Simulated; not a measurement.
**PaS (CsCl type): the equilibrium volume**

At what volume is PaS (CsCl type) free of pressure? The start comes from a prototype table, not from a measured structure.

Computed with an electronic-structure code (DFT r²SCAN, scalar-relativistic, plane waves, PAW (the target; the first runs use scalar-relativistic PBE), unless a step's input says otherwise).

### 1 The starting structure

Symmetry: Pm-3m, No. 221, cubic system. The conventional cell has a = 3.430 Å, b = 3.430 Å, c = 3.430 Å, α = 90.00°, β = 90.00°, γ = 90.00°. Pa (site symmetry m-3m) has 8 S at 2.97 Å as nearest neighbours. Around S (site symmetry m-3m) lie 8 Pa at 2.97 Å.

As a file:

```
Pa S
1.0
     3.42999    0.00000    0.00000
     0.00000    3.42999    0.00000
     0.00000    0.00000    3.42999
Pa S
1 1
Direct
  0.00000 0.00000 0.00000
  0.50000 0.50000 0.50000
```

Starting moments: Pa 2.00 μB.

### 2 At the starting volume (PBE, 6×6×6 mesh)

Input file input.yaml:

```yaml
crystal:
  lattice:
    - [3.4299937101, 0.0, 0.0]
    - [0.0, 3.4299937101, 0.0]
    - [0.0, 0.0, 3.4299937101]
  atoms:
    - { symbol: Pa, position: [0.0, 0.0, 0.0], spin: 2.0 }
    - { symbol: S, position: [0.5, 0.5, 0.5] }
basis:
  ecutwfc: 420
  ecutrho_ratio: 4
kpoints:
  mp_grid: { grid: [6, 6, 6] }
hamiltonian:
  xc: pbe
scf:
  occupations: { method: gaussian, width: 0.05 }
output:
  forces: true
  stress: true
  eigenvalues: true
  populations: true
magnetization:
  spin_polarized: true
```

The program printed, shortened:

```text
Warning: RAYON_NUM_THREADS=2 ignored (pool sized by the plan → 2); use --threads N
Pa: projections on atomic orbitals take those of the free atom [Xe 4f14 5d10] 5f2 6s2 6p6 6d1 7s2, of charge +0.00 (hamiltonian.pseudopotentials.projection_atoms); the dataset's partial waves leave at most 6.5e-5 of an orbital's norm unspanned inside its sphere
band count auto-derived: 19 (N_el = 19.0; filled up to band 10; 15 by the electrons, moments and atoms)
[...]
Pseudopotentials: kind: paw
Pseudopotential: Pa, paw, valence charge 13, recommended cutoff 420 eV (normal), Pa.paw
Pseudopotential: S, paw, valence charge 6, recommended cutoff 420 eV (normal), S.paw
Functional definition: PBE
[...]
Crystal: 2 atoms, lattice volume = 40.353 Å³
[...]
--- Forces (eV/Å), atoms counted from 1 ---
  atom   1  Pa    -0.00000000     0.00000000     0.00000000
  atom   2  S      0.00000000    -0.00000000     0.00000000
[...]
--- Stress (GPa, compression-positive) ---
       -2.872445      -0.000000       0.000000
        0.000000      -2.872445      -0.000000
        0.000000       0.000000      -2.872445
  P = ⅓ Tr σ = -2.8724 GPa (-28.724 kbar)
--- Band table (eV; the first three rows and the last of 40) ---
  k-point 0 ↑: bands = ["-25.3354", "-1.3144", "-1.3144", "-1.3144", "1.9257", "13.9312", "13.9312", "13.9312", "14.3521", "14.3521", "17.4037", "17.4037", "17.4037", "17.9761", "18.8646", "18.8646", "18.8646", "18.9386", "21.5838"]
[...]
--- Löwdin populations: 2 sites ---
  site symbol       q [e]    m [muB]
     0     Pa     13.2169     0.7378
     1      S      5.7126    -0.0180
  spilling = 0.003711 (of n_electrons = 19.000000)
```

Wall time 1.6 s (2 threads of an x86-64 CPU, shared host); peak memory 0.41 GiB.

In short: volume 20.177 Å³/atom, pressure -2.87 GPa, metallic, moments in the atoms' spheres Pa 0.56 μB.

### 3 Next volume: 19.790 Å³/atom (PBE, 6×6×6 mesh)

Edit input.yaml of step 2 so:

```diff
@@ -2,7 +2,7 @@
   lattice:
-    - [3.4299937101, 0.0, 0.0]
-    - [0.0, 3.4299937101, 0.0]
-    - [0.0, 0.0, 3.4299937101]
+    - [3.4079580744, 0.0, 0.0]
+    - [0.0, 3.4079580744, 0.0]
+    - [0.0, 0.0, 3.4079580744]
   atoms:
-    - { symbol: Pa, position: [0.0, 0.0, 0.0], spin: 2.0 }
+    - { symbol: Pa, position: [0.0, 0.0, 0.0], spin: 0.62 }
     - { symbol: S, position: [0.5, 0.5, 0.5] }
```

The program printed, shortened:

```text
Warning: where an SCF of this run starts from atoms to list the orders of its open shells, Pa (site 0, from 0) starts with 1.24 μB on its 5f shell, in the place of the 0.62 μB that the deck gives it: an open f shell starts with all that it can hold by Hund's first rule. To start from [...]
Warning: RAYON_NUM_THREADS=2 ignored (pool sized by the plan → 2); use --threads N
[...]
--- Stress (GPa, compression-positive) ---
       -0.658705      -0.000000       0.000000
        0.000000      -0.658705      -0.000000
       -0.000000       0.000000      -0.658705
  P = ⅓ Tr σ = -0.6587 GPa (-6.587 kbar)
--- Band table (eV; the first three rows and the last of 40) ---
  k-point 0 ↑: bands = ["-24.9354", "-0.8990", "-0.8990", "-0.8990", "2.2020", "14.2936", "14.2936", "14.2936", "14.6452", "14.6452", "17.7963", "17.7963", "17.7963", "18.3966", "19.3212", "19.3212", "19.3212", "19.5106", "22.0220"]
[...]
--- Löwdin populations: 2 sites ---
  site symbol       q [e]    m [muB]
     0     Pa     13.2421     0.6984
     1      S      5.6847    -0.0168
  spilling = 0.003853 (of n_electrons = 19.000000)
```

Wall time 1.7 s (2 threads of an x86-64 CPU, shared host); peak memory 0.41 GiB.

Read off: volume 19.790 Å³/atom, pressure -0.66 GPa, no gap, moments in the atoms' spheres Pa 0.53 μB.

### 4 Stepping to 19.683 Å³/atom (PBE, 6×6×6 mesh)

Edit input.yaml of step 3 so:

```diff
@@ -2,7 +2,7 @@
   lattice:
-    - [3.4079580744, 0.0, 0.0]
-    - [0.0, 3.4079580744, 0.0]
-    - [0.0, 0.0, 3.4079580744]
+    - [3.4017806249, 0.0, 0.0]
+    - [0.0, 3.4017806249, 0.0]
+    - [0.0, 0.0, 3.4017806249]
   atoms:
-    - { symbol: Pa, position: [0.0, 0.0, 0.0], spin: 0.62 }
+    - { symbol: Pa, position: [0.0, 0.0, 0.0], spin: 0.58 }
     - { symbol: S, position: [0.5, 0.5, 0.5] }
```

The program printed, shortened:

```text
Warning: where an SCF of this run starts from atoms to list the orders of its open shells, Pa (site 0, from 0) starts with 1.24 μB on its 5f shell, in the place of the 0.58 μB that the deck gives it: an open f shell starts with all that it can hold by Hund's first rule. To start from [...]
Warning: RAYON_NUM_THREADS=2 ignored (pool sized by the plan → 2); use --threads N
[...]
--- Stress (GPa, compression-positive) ---
        0.008868      -0.000000       0.000000
       -0.000000       0.008868       0.000000
       -0.000000       0.000000       0.008868
  P = ⅓ Tr σ = 0.0089 GPa (0.089 kbar)
--- Band table (eV; the first three rows and the last of 40) ---
  k-point 0 ↑: bands = ["-24.8222", "-0.7812", "-0.7812", "-0.7812", "2.2805", "14.3968", "14.3968", "14.3968", "14.7283", "14.7283", "17.9075", "17.9075", "17.9075", "18.5160", "19.4511", "19.4511", "19.4511", "19.6738", "22.1462"]
[...]
--- Löwdin populations: 2 sites ---
  site symbol       q [e]    m [muB]
     0     Pa     13.2492     0.6903
     1      S      5.6769    -0.0164
  spilling = 0.003892 (of n_electrons = 19.000000)
```

Wall time 1.6 s (2 threads of an x86-64 CPU, shared host); peak memory 0.4 GiB.

Result: volume 19.683 Å³/atom, pressure 0.01 GPa, no gap, moments in the atoms' spheres Pa 0.52 μB.

### 5 First run at r²SCAN

Edit input.yaml of step 4 so:

```diff
@@ -6,11 +6,11 @@
   atoms:
-    - { symbol: Pa, position: [0.0, 0.0, 0.0], spin: 0.58 }
+    - { symbol: Pa, position: [0.0, 0.0, 0.0], spin: 2.0 }
     - { symbol: S, position: [0.5, 0.5, 0.5] }
 basis:
-  ecutwfc: 420
+  ecutwfc: 500
   ecutrho_ratio: 4
 kpoints:
-  mp_grid: { grid: [6, 6, 6] }
+  mp_grid: { grid: [10, 10, 10] }
 hamiltonian:
-  xc: pbe
+  xc: r2scan
 scf:
```

The program printed, shortened:

```text
Warning: RAYON_NUM_THREADS=2 ignored (pool sized by the plan → 2); use --threads N
Pa: projections on atomic orbitals take those of the free atom [Xe 4f14 5d10] 5f2 6s2 6p6 6d1 7s2, of charge +0.00 (hamiltonian.pseudopotentials.projection_atoms); the dataset's partial waves leave at most 6.5e-5 of an orbital's norm unspanned inside its sphere
band count auto-derived: 19 (N_el = 19.0; filled up to band 10; 15 by the electrons, moments and atoms)
[...]
[... 1 set-up line as earlier in the session ...]
[...]
        0.000000       0.000000       2.763614
  P = ⅓ Tr σ = 3.5372 GPa (35.372 kbar)
--- Band table (eV; the first three rows and the last of 252) ---
  k-point 0 ↑: bands = ["-25.8979", "-1.4649", "-1.4649", "-1.3443", "1.6087", "14.1850", "14.2573", "14.2573", "14.4565", "14.6076", "18.0767", "18.4528", "18.4528", "18.7525", "19.2622", "19.9773", "19.9773", "20.1963", "22.4741"]
[...]
--- Löwdin populations: 2 sites ---
  site symbol       q [e]    m [muB]
     0     Pa     13.1744     1.0679
     1      S      5.7571    -0.0352
  spilling = 0.003607 (of n_electrons = 19.000000)
```

It took 53 s on 2 threads of an x86-64 CPU, shared host; peak memory 0.88 GiB.

Read off: volume 19.683 Å³/atom, pressure 3.54 GPa, metallic, moments in the atoms' spheres Pa 0.81 μB.

### 6 Volume 20.147 Å³/atom

Edit input.yaml of step 5 so:

```diff
@@ -2,7 +2,7 @@
   lattice:
-    - [3.4017806249, 0.0, 0.0]
-    - [0.0, 3.4017806249, 0.0]
-    - [0.0, 0.0, 3.4017806249]
+    - [3.4283123111, 0.0, 0.0]
+    - [0.0, 3.4283123111, 0.0]
+    - [0.0, 0.0, 3.4283123111]
   atoms:
-    - { symbol: Pa, position: [0.0, 0.0, 0.0], spin: 2.0 }
+    - { symbol: Pa, position: [0.0, 0.0, 0.0], spin: 0.89 }
     - { symbol: S, position: [0.5, 0.5, 0.5] }
```

The program printed, shortened:

```text
Warning: where an SCF of this run starts from atoms to list the orders of its open shells, Pa (site 0, from 0) starts with 1.24 μB on its 5f shell, in the place of the 0.89 μB that the deck gives it: an open f shell starts with all that it can hold by Hund's first rule. To start from [...]
Warning: RAYON_NUM_THREADS=2 ignored (pool sized by the plan → 2); use --threads N
[...]
--- Stress (GPa, compression-positive) ---
        2.254238      -0.000000       0.000000
       -0.000000      -0.118961       0.000000
        0.000000       0.000000      -0.118961
  P = ⅓ Tr σ = 0.6721 GPa (6.721 kbar)
--- Band table (eV; the first three rows and the last of 252) ---
  k-point 0 ↑: bands = ["-26.3889", "-1.9748", "-1.9748", "-1.8638", "1.2807", "13.7464", "13.8171", "13.8171", "14.0802", "14.1863", "17.6171", "17.9846", "17.9846", "18.2242", "18.6994", "19.3953", "19.3953", "19.4536", "21.9446"]
[...]
--- Löwdin populations: 2 sites ---
  site symbol       q [e]    m [muB]
     0     Pa     13.1411     1.2178
     1      S      5.7927    -0.0418
  spilling = 0.003482 (of n_electrons = 19.000000)
```

It took 54 s on 2 threads of an x86-64 CPU, shared host; peak memory 0.91 GiB.

This gives: volume 20.147 Å³/atom, pressure 0.67 GPa, metallic, moments in the atoms' spheres Pa 0.92 μB.

(Continued in part 2 of 4.)
